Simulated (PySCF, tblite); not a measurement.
# C10H10Fe: changes of charge, part 2 of 2

tblite 0.8.0 and PySCF 2.14.0. Atoms count from 0. The steps go on from the part before.

## 7. Single point (C₁₀H₁₀Fe): B97-2/ma-def2-SVP

Geometry: PBE0-D3(BJ)/def2-SVP, that of another charge or spin state.

What the job is given:

```
{"job": {"kind": "sp", "xc": "B97-2", "basis": "ma-def2-SVP", "grid": 2}, "charge": 0, "multiplicity": 1}
Fe    -0.002085     0.003936    -0.000460
C      1.202683    -0.000421     1.761993
C      0.377742     1.153263     1.717496
C     -0.980490     0.724463     1.655781
C     -0.987033    -0.704961     1.658772
C      0.366789    -1.146090     1.722546
C      1.204666     0.002106    -1.761241
C      0.374618     1.152274    -1.719956
C     -0.981820     0.717790    -1.658545
C     -0.982312    -0.711674    -1.658558
C      0.373589    -1.147170    -1.720175
H      2.292828    -0.005696     1.774695
H      0.725042     2.186384     1.709415
H     -1.856501     1.371453     1.621180
H     -1.868898    -1.344053     1.625808
H      0.704226    -2.182512     1.717501
H      2.294825     0.001558    -1.772900
H      0.717398     2.186924    -1.713183
H     -1.860585     1.361140    -1.625961
H     -1.861540    -1.354379    -1.625515
H      0.715525    -2.182106    -1.712662
```

Standard output:

```text
coarse grid: 83976 points
cycle   1  E = -1637.0863136524  dE =  1.415e+01  |g| = 5.693e+00  |ddm| = 1.713e+01
cycle   2  E = -1587.8314332859  dE =  4.925e+01  |g| = 1.327e+01  |ddm| = 3.669e+02
cycle   3  E = -1637.1767253047  dE = -4.935e+01  |g| = 6.905e+00  |ddm| = 3.091e+02
cycle   4  E = -1645.6752245921  dE = -8.498e+00  |g| = 5.026e+00  |ddm| = 5.772e+01
cycle   5  E = -1645.5796390862  dE =  9.559e-02  |g| = 5.135e+00  |ddm| = 6.904e+00
cycle   6  E = -1645.7698281251  dE = -1.902e-01  |g| = 5.065e+00  |ddm| = 5.471e-01
cycle   7  E = -1645.9560858694  dE = -1.863e-01  |g| = 4.982e+00  |ddm| = 1.019e+00
cycle   8  E = -1646.6208897386  dE = -6.648e-01  |g| = 4.647e+00  |ddm| = 3.052e+00
cycle   9  E = -1648.3975785203  dE = -1.777e+00  |g| = 3.634e+00  |ddm| = 4.136e+00
cycle  10  E = -1638.3181848976  dE =  1.008e+01  |g| = 5.541e+00  |ddm| = 2.305e+01
cycle  11  E = -1648.9912201245  dE = -1.067e+01  |g| = 3.124e+00  |ddm| = 2.358e+01
cycle  12  E = -1647.9966856768  dE =  9.945e-01  |g| = 3.994e+00  |ddm| = 3.270e+00
cycle  13  E = -1646.4649399278  dE =  1.532e+00  |g| = 4.814e+00  |ddm| = 3.183e+00
cycle  14  E = -1645.4845676499  dE =  9.804e-01  |g| = 5.229e+00  |ddm| = 2.378e+00
cycle  15  E = -1649.1444582524  dE = -3.660e+00  |g| = 2.960e+00  |ddm| = 4.167e+00
cycle  16  E = -1648.0680990080  dE =  1.076e+00  |g| = 3.949e+00  |ddm| = 3.045e+00
cycle  17  E = -1649.3820132990  dE = -1.314e+00  |g| = 2.745e+00  |ddm| = 2.348e+00
cycle  18  E = -1650.2567706792  dE = -8.748e-01  |g| = 1.272e+00  |ddm| = 2.678e+00
cycle  19  E = -1650.3802534155  dE = -1.235e-01  |g| = 8.387e-01  |ddm| = 4.535e+00
cycle  20  E = -1650.4931851279  dE = -1.129e-01  |g| = 1.440e-01  |ddm| = 2.140e+00
cycle  21  E = -1650.4973663215  dE = -4.181e-03  |g| = 2.213e-02  |ddm| = 5.502e-01
cycle  22  E = -1650.4974236250  dE = -5.730e-05  |g| = 1.529e-02  |ddm| = 7.162e-02
cycle  23  E = -1650.4974590327  dE = -3.541e-05  |g| = 2.624e-03  |ddm| = 3.569e-02
cycle  24  E = -1650.4974602765  dE = -1.244e-06  |g| = 9.533e-04  |ddm| = 7.717e-03
final grid: 179056 points
cycle  25  E = -1650.4975715808  dE =  3.620e-06  |g| = 5.217e-03  |ddm| = 4.272e-02
cycle  26  E = -1650.4974121841  dE =  1.594e-04  |g| = 3.299e-02  |ddm| = 9.187e-02
cycle  27  E = -1650.4975755579  dE = -1.634e-04  |g| = 7.753e-04  |ddm| = 8.084e-02
cycle  28  E = -1650.4975757096  dE = -1.516e-07  |g| = 7.384e-05  |ddm| = 2.616e-03
cycle  29  E = -1650.4975757143  dE = -4.768e-09  |g| = 4.873e-05  |ddm| = 4.859e-04
converged SCF energy = -1650.4975757143
```

Wall time 1.9 min (1 thread of AMD EPYC 7R43, shared host); peak memory 1.3 GiB.

## 8. Single point (C₁₀H₁₀Fe+ (doublet)): B97-2/ma-def2-SVP

Geometry: PBE0-D3(BJ)/def2-SVP.

Settings changed since step 7:

```diff
@@ -1,2 +1,2 @@
-{"job": {"kind": "sp", "xc": "B97-2", "basis": "ma-def2-SVP", "grid": 2}, "charge": 0, "multiplicity": 1}
+{"job": {"kind": "sp", "xc": "B97-2", "basis": "ma-def2-SVP", "grid": 2}, "charge": 1, "multiplicity": 2}
 Fe    -0.002085     0.003936    -0.000460
```

Standard output:

```text
final grid: 179056 points
cycle   1  E = -1650.2645465942  dE =  8.363e-10  |g| = 5.765e-05  |ddm| = 1.554e-04
converged SCF energy = -1650.2645465942
```

Wall time 16 min (1 thread of AMD EPYC 7R43, shared host); peak memory 1.3 GiB.

## 9. Single point (C₁₀H₁₀Fe): B97-2/ma-def2-SVP in acetonitrile

Geometry: PBE0-D3(BJ)/def2-SVP.

What the job is given:

```
{"job": {"kind": "sp", "xc": "B97-2", "basis": "ma-def2-SVP", "grid": 2, "solvent": "acetonitrile"}, "charge": 0, "multiplicity": 1}
Fe     0.000321     0.001711     0.000374
C      1.211434    -0.000304     1.638148
C      0.376095     1.155187     1.635854
C     -0.980919     0.717968     1.634323
C     -0.984428    -0.707779     1.635260
C      0.370408    -1.151654     1.637345
C      1.212814     0.001082    -1.637397
C      0.374985     1.154611    -1.636754
C     -0.980939     0.714428    -1.636074
C     -0.981281    -0.711200    -1.635850
C      0.374426    -1.152037    -1.636375
H      2.300191    -0.003008     1.619510
H      0.715138     2.189793     1.615236
H     -1.860150     1.359983     1.611914
H     -1.866789    -1.345515     1.613711
H      0.704361    -2.187940     1.618152
H      2.301558     0.000811    -1.617774
H      0.711723     2.189982    -1.616711
H     -1.861608     1.354517    -1.614996
H     -1.862252    -1.350867    -1.614579
H      0.710647    -2.187569    -1.616088
```

Standard output:

```text
final grid: 179056 points
cycle   1  E = -1650.5070054002  dE = -4.780e-04  |g| = 2.455e-02  |ddm| = 1.721e+00
cycle   2  E = -1650.5063170801  dE =  6.883e-04  |g| = 7.302e-02  |ddm| = 3.917e-01
cycle   3  E = -1650.5068596063  dE = -5.425e-04  |g| = 4.363e-02  |ddm| = 2.709e-01
cycle   4  E = -1650.5071569342  dE = -2.973e-04  |g| = 1.603e-03  |ddm| = 1.195e-01
cycle   5  E = -1650.5071574916  dE = -5.574e-07  |g| = 7.203e-04  |ddm| = 9.991e-03
cycle   6  E = -1650.5071575953  dE = -1.037e-07  |g| = 1.810e-04  |ddm| = 9.017e-03
cycle   7  E = -1650.5071576005  dE = -5.280e-09  |g| = 2.084e-05  |ddm| = 5.523e-04
converged SCF energy = -1650.5071576005
```

It took 63 s on 1 thread of AMD EPYC 7R43, shared host; peak memory 1.3 GiB.

## 10. Single point (C10H10Fe+ (doublet)): B97-2/ma-def2-SVP in acetonitrile

Geometry: PBE0-D3(BJ)/def2-SVP.

What the job is given:

```
{"job": {"kind": "sp", "xc": "B97-2", "basis": "ma-def2-SVP", "grid": 2, "solvent": "acetonitrile"}, "charge": 1, "multiplicity": 2}
Fe    -0.002085     0.003936    -0.000460
C      1.202683    -0.000421     1.761993
C      0.377742     1.153263     1.717496
C     -0.980490     0.724463     1.655781
C     -0.987033    -0.704961     1.658772
C      0.366789    -1.146090     1.722546
C      1.204666     0.002106    -1.761241
C      0.374618     1.152274    -1.719956
C     -0.981820     0.717790    -1.658545
C     -0.982312    -0.711674    -1.658558
C      0.373589    -1.147170    -1.720175
H      2.292828    -0.005696     1.774695
H      0.725042     2.186384     1.709415
H     -1.856501     1.371453     1.621180
H     -1.868898    -1.344053     1.625808
H      0.704226    -2.182512     1.717501
H      2.294825     0.001558    -1.772900
H      0.717398     2.186924    -1.713183
H     -1.860585     1.361140    -1.625961
H     -1.861540    -1.354379    -1.625515
H      0.715525    -2.182106    -1.712662
```

Standard output:

```text
final grid: 179056 points
cycle   1  E = -1650.3395533788  dE =  7.125e-05  |g| = 4.653e-02  |ddm| = 1.619e+00
cycle   2  E = -1650.3192132550  dE =  2.034e-02  |g| = 2.569e-01  |ddm| = 6.019e-01
cycle   3  E = -1650.3403119321  dE = -2.110e-02  |g| = 8.554e-03  |ddm| = 4.311e-01
cycle   4  E = -1650.3403492669  dE = -3.733e-05  |g| = 6.955e-04  |ddm| = 3.461e-02
cycle   5  E = -1650.3403494744  dE = -2.075e-07  |g| = 3.619e-04  |ddm| = 4.783e-03
cycle   6  E = -1650.3403495419  dE = -6.741e-08  |g| = 7.601e-05  |ddm| = 3.741e-03
cycle   7  E = -1650.3403495444  dE = -2.507e-09  |g| = 3.196e-05  |ddm| = 3.372e-04
converged SCF energy = -1650.3403495444
```

Run time: 89 s. Hardware: 1 thread of AMD EPYC 7R43, shared host; peak memory 1.3 GiB.

## 11. Single point (C10H10Fe): B97-2/ma-def2-SVP in dichloromethane

Geometry: PBE0-D3(BJ)/def2-SVP.

What the job is given:

```
{"job": {"kind": "sp", "xc": "B97-2", "basis": "ma-def2-SVP", "grid": 2, "solvent": "dichloromethane"}, "charge": 0, "multiplicity": 1}
Fe     0.000321     0.001711     0.000374
C      1.211434    -0.000304     1.638148
C      0.376095     1.155187     1.635854
C     -0.980919     0.717968     1.634323
C     -0.984428    -0.707779     1.635260
C      0.370408    -1.151654     1.637345
C      1.212814     0.001082    -1.637397
C      0.374985     1.154611    -1.636754
C     -0.980939     0.714428    -1.636074
C     -0.981281    -0.711200    -1.635850
C      0.374426    -1.152037    -1.636375
H      2.300191    -0.003008     1.619510
H      0.715138     2.189793     1.615236
H     -1.860150     1.359983     1.611914
H     -1.866789    -1.345515     1.613711
H      0.704361    -2.187940     1.618152
H      2.301558     0.000811    -1.617774
H      0.711723     2.189982    -1.616711
H     -1.861608     1.354517    -1.614996
H     -1.862252    -1.350867    -1.614579
H      0.710647    -2.187569    -1.616088
```

Standard output:

```text
final grid: 179056 points
cycle   1  E = -1650.5061098085  dE = -3.413e-04  |g| = 2.190e-02  |ddm| = 1.478e+00
cycle   2  E = -1650.5055004965  dE =  6.093e-04  |g| = 6.819e-02  |ddm| = 3.340e-01
cycle   3  E = -1650.5060082737  dE = -5.078e-04  |g| = 3.746e-02  |ddm| = 2.459e-01
cycle   4  E = -1650.5062286520  dE = -2.204e-04  |g| = 1.385e-03  |ddm| = 1.044e-01
cycle   5  E = -1650.5062290638  dE = -4.118e-07  |g| = 6.118e-04  |ddm| = 7.553e-03
cycle   6  E = -1650.5062291374  dE = -7.364e-08  |g| = 1.491e-04  |ddm| = 6.729e-03
cycle   7  E = -1650.5062291410  dE = -3.524e-09  |g| = 2.509e-05  |ddm| = 4.947e-04
converged SCF energy = -1650.5062291410
```

It took 53 s on 1 thread of AMD EPYC 7R43, shared host; peak memory 1.3 GiB.

## 12. Single point (C10H10Fe+ (doublet)): B97-2/ma-def2-SVP in dichloromethane

Geometry: PBE0-D3(BJ)/def2-SVP.

What the job is given:

```
{"job": {"kind": "sp", "xc": "B97-2", "basis": "ma-def2-SVP", "grid": 2, "solvent": "dichloromethane"}, "charge": 1, "multiplicity": 2}
Fe    -0.002085     0.003936    -0.000460
C      1.202683    -0.000421     1.761993
C      0.377742     1.153263     1.717496
C     -0.980490     0.724463     1.655781
C     -0.987033    -0.704961     1.658772
C      0.366789    -1.146090     1.722546
C      1.204666     0.002106    -1.761241
C      0.374618     1.152274    -1.719956
C     -0.981820     0.717790    -1.658545
C     -0.982312    -0.711674    -1.658558
C      0.373589    -1.147170    -1.720175
H      2.292828    -0.005696     1.774695
H      0.725042     2.186384     1.709415
H     -1.856501     1.371453     1.621180
H     -1.868898    -1.344053     1.625808
H      0.704226    -2.182512     1.717501
H      2.294825     0.001558    -1.772900
H      0.717398     2.186924    -1.713183
H     -1.860585     1.361140    -1.625961
H     -1.861540    -1.354379    -1.625515
H      0.715525    -2.182106    -1.712662
```

Standard output:

```text
final grid: 179056 points
cycle   1  E = -1650.3330251660  dE =  9.265e-05  |g| = 4.099e-02  |ddm| = 1.414e+00
cycle   2  E = -1650.3172292995  dE =  1.580e-02  |g| = 2.263e-01  |ddm| = 5.154e-01
cycle   3  E = -1650.3336132442  dE = -1.638e-02  |g| = 7.769e-03  |ddm| = 3.832e-01
cycle   4  E = -1650.3336441854  dE = -3.094e-05  |g| = 5.449e-04  |ddm| = 3.234e-02
cycle   5  E = -1650.3336443067  dE = -1.213e-07  |g| = 2.953e-04  |ddm| = 3.259e-03
cycle   6  E = -1650.3336443503  dE = -4.353e-08  |g| = 7.840e-05  |ddm| = 2.575e-03
cycle   7  E = -1650.3336443531  dE = -2.779e-09  |g| = 2.769e-05  |ddm| = 3.143e-04
converged SCF energy = -1650.3336443531
```

Run time: 84 s. Hardware: 1 thread of AMD EPYC 7R43, shared host; peak memory 1.3 GiB.

## 13. Single point (C₁₀H₁₀Fe): B97-2/ma-def2-SVP in N,N-dimethylformamide

Geometry: PBE0-D3(BJ)/def2-SVP.

What the job is given:

```
{"job": {"kind": "sp", "xc": "B97-2", "basis": "ma-def2-SVP", "grid": 2, "solvent": "N,N-dimethylformamide"}, "charge": 0, "multiplicity": 1}
Fe     0.000321     0.001711     0.000374
C      1.211434    -0.000304     1.638148
C      0.376095     1.155187     1.635854
C     -0.980919     0.717968     1.634323
C     -0.984428    -0.707779     1.635260
C      0.370408    -1.151654     1.637345
C      1.212814     0.001082    -1.637397
C      0.374985     1.154611    -1.636754
C     -0.980939     0.714428    -1.636074
C     -0.981281    -0.711200    -1.635850
C      0.374426    -1.152037    -1.636375
H      2.300191    -0.003008     1.619510
H      0.715138     2.189793     1.615236
H     -1.860150     1.359983     1.611914
H     -1.866789    -1.345515     1.613711
H      0.704361    -2.187940     1.618152
H      2.301558     0.000811    -1.617774
H      0.711723     2.189982    -1.616711
H     -1.861608     1.354517    -1.614996
H     -1.862252    -1.350867    -1.614579
H      0.710647    -2.187569    -1.616088
```

Standard output:

```text
final grid: 179056 points
cycle   1  E = -1650.5070186323  dE = -4.802e-04  |g| = 2.459e-02  |ddm| = 1.725e+00
cycle   2  E = -1650.5063293899  dE =  6.892e-04  |g| = 7.308e-02  |ddm| = 3.926e-01
cycle   3  E = -1650.5068721150  dE = -5.427e-04  |g| = 4.373e-02  |ddm| = 2.712e-01
cycle   4  E = -1650.5071706623  dE = -2.985e-04  |g| = 1.606e-03  |ddm| = 1.197e-01
cycle   5  E = -1650.5071712220  dE = -5.597e-07  |g| = 7.219e-04  |ddm| = 1.003e-02
cycle   6  E = -1650.5071713262  dE = -1.042e-07  |g| = 1.814e-04  |ddm| = 9.055e-03
cycle   7  E = -1650.5071713315  dE = -5.335e-09  |g| = 2.078e-05  |ddm| = 5.531e-04
converged SCF energy = -1650.5071713315
```

Run time: 58 s. Hardware: 1 thread of AMD EPYC 7R43, shared host; peak memory 1.3 GiB.

## 14. Single point (C₁₀H₁₀Fe+ (doublet)): B97-2/ma-def2-SVP in N,N-dimethylformamide

Geometry: PBE0-D3(BJ)/def2-SVP.

What the job is given:

```
{"job": {"kind": "sp", "xc": "B97-2", "basis": "ma-def2-SVP", "grid": 2, "solvent": "N,N-dimethylformamide"}, "charge": 1, "multiplicity": 2}
Fe    -0.002085     0.003936    -0.000460
C      1.202683    -0.000421     1.761993
C      0.377742     1.153263     1.717496
C     -0.980490     0.724463     1.655781
C     -0.987033    -0.704961     1.658772
C      0.366789    -1.146090     1.722546
C      1.204666     0.002106    -1.761241
C      0.374618     1.152274    -1.719956
C     -0.981820     0.717790    -1.658545
C     -0.982312    -0.711674    -1.658558
C      0.373589    -1.147170    -1.720175
H      2.292828    -0.005696     1.774695
H      0.725042     2.186384     1.709415
H     -1.856501     1.371453     1.621180
H     -1.868898    -1.344053     1.625808
H      0.704226    -2.182512     1.717501
H      2.294825     0.001558    -1.772900
H      0.717398     2.186924    -1.713183
H     -1.860585     1.361140    -1.625961
H     -1.861540    -1.354379    -1.625515
H      0.715525    -2.182106    -1.712662
```

Standard output:

```text
final grid: 179056 points
cycle   1  E = -1650.3396431782  dE =  7.075e-05  |g| = 4.661e-02  |ddm| = 1.622e+00
cycle   2  E = -1650.3192344330  dE =  2.041e-02  |g| = 2.573e-01  |ddm| = 6.032e-01
cycle   3  E = -1650.3404043141  dE = -2.117e-02  |g| = 8.565e-03  |ddm| = 4.317e-01
cycle   4  E = -1650.3404417389  dE = -3.742e-05  |g| = 6.980e-04  |ddm| = 3.464e-02
cycle   5  E = -1650.3404419481  dE = -2.092e-07  |g| = 3.630e-04  |ddm| = 4.811e-03
cycle   6  E = -1650.3404420159  dE = -6.787e-08  |g| = 7.596e-05  |ddm| = 3.762e-03
cycle   7  E = -1650.3404420184  dE = -2.505e-09  |g| = 3.201e-05  |ddm| = 3.376e-04
converged SCF energy = -1650.3404420184
```

Wall time 95 s (1 thread of AMD EPYC 7R43, shared host); peak memory 1.3 GiB.

## 15. Changes of charge: B97-2/ma-def2-SVP

This step combines the energies above: geometries from PBE0-D3(BJ)/def2-SVP, zero-point and thermal terms from GFN2-xTB.

What the job is given:

```
{"job": {"kind": "rx", "dirs": [1], "deep": 6, "no_vertical": 1, "level": {"xc": "B97-2", "basis": "ma-def2-SVP", "solvents": ["acetonitrile", "dichloromethane", "N,N-dimethylformamide"]}}, "charge": 0, "multiplicity": 1}
Fe     0.000321     0.001711     0.000374
C      1.211434    -0.000304     1.638148
C      0.376095     1.155187     1.635854
C     -0.980919     0.717968     1.634323
C     -0.984428    -0.707779     1.635260
C      0.370408    -1.151654     1.637345
C      1.212814     0.001082    -1.637397
C      0.374985     1.154611    -1.636754
C     -0.980939     0.714428    -1.636074
C     -0.981281    -0.711200    -1.635850
C      0.374426    -1.152037    -1.636375
H      2.300191    -0.003008     1.619510
H      0.715138     2.189793     1.615236
H     -1.860150     1.359983     1.611914
H     -1.866789    -1.345515     1.613711
H      0.704361    -2.187940     1.618152
H      2.301558     0.000811    -1.617774
H      0.711723     2.189982    -1.616711
H     -1.861608     1.354517    -1.614996
H     -1.862252    -1.350867    -1.614579
H      0.710647    -2.187569    -1.616088
```

Output (the driver's rows laid out field by field):

```text
ionisation and electron attachment, B97-2/ma-def2-SVP // PBE0-D3(BJ)/def2-SVP

row 1
  change                  oxidation
  charge                  1
  multiplicity            2
  formula                 C10H10Fe
  kept                    yes
  pieces                  1
  point_group             C2v
  adiabatic_electronic_ev 6.4331
  adiabatic_ev            6.4156
  free_energy_ev          6.3339
  s2                      0.793
  bonds_moved             0 1 2.037 2.135; 0 6 2.038 2.135; 0 5 2.036 2.104; 0 10 2.037 2.103
  spin_on                 0 Fe 1.248
  charge_moved            0 Fe 0.252
  vertical_back_ev        6.341
  relaxation_parent_ev    0.092
  solution                solvent acetonitrile, absolute_potential_v 4.4399, solvation_parent_kj -16.28, solvation_ion_kj -199.02; solvent dichloromethane, absolute_potential_v 4.5971, solvation_parent_kj -13.84, solvation_ion_kj -181.42; solvent N,N-dimethylformamide, absolute_potential_v 4.4377, solvation_parent_kj -16.31, solvation_ion_kj -199.26
```

Run time: 28 min. Hardware: 1 thread of AMD EPYC 7R43, shared host; peak memory 1.3 GiB.

## 16. What came out

This closing draws on all 2 parts.

| quantity | value |
| --- | --- |
| strongest single infrared mode (GFN2-xTB) | 3119 cm⁻¹, 133 km/mol |
| zero-point energy (GFN2-xTB) | 100.5 kcal/mol |

All 57 modes are real, so the xTB geometry is a minimum. GFN2-xTB is a fitted tight-binding method: band positions and strengths are rough. Its intensities can rank the bands wrongly.
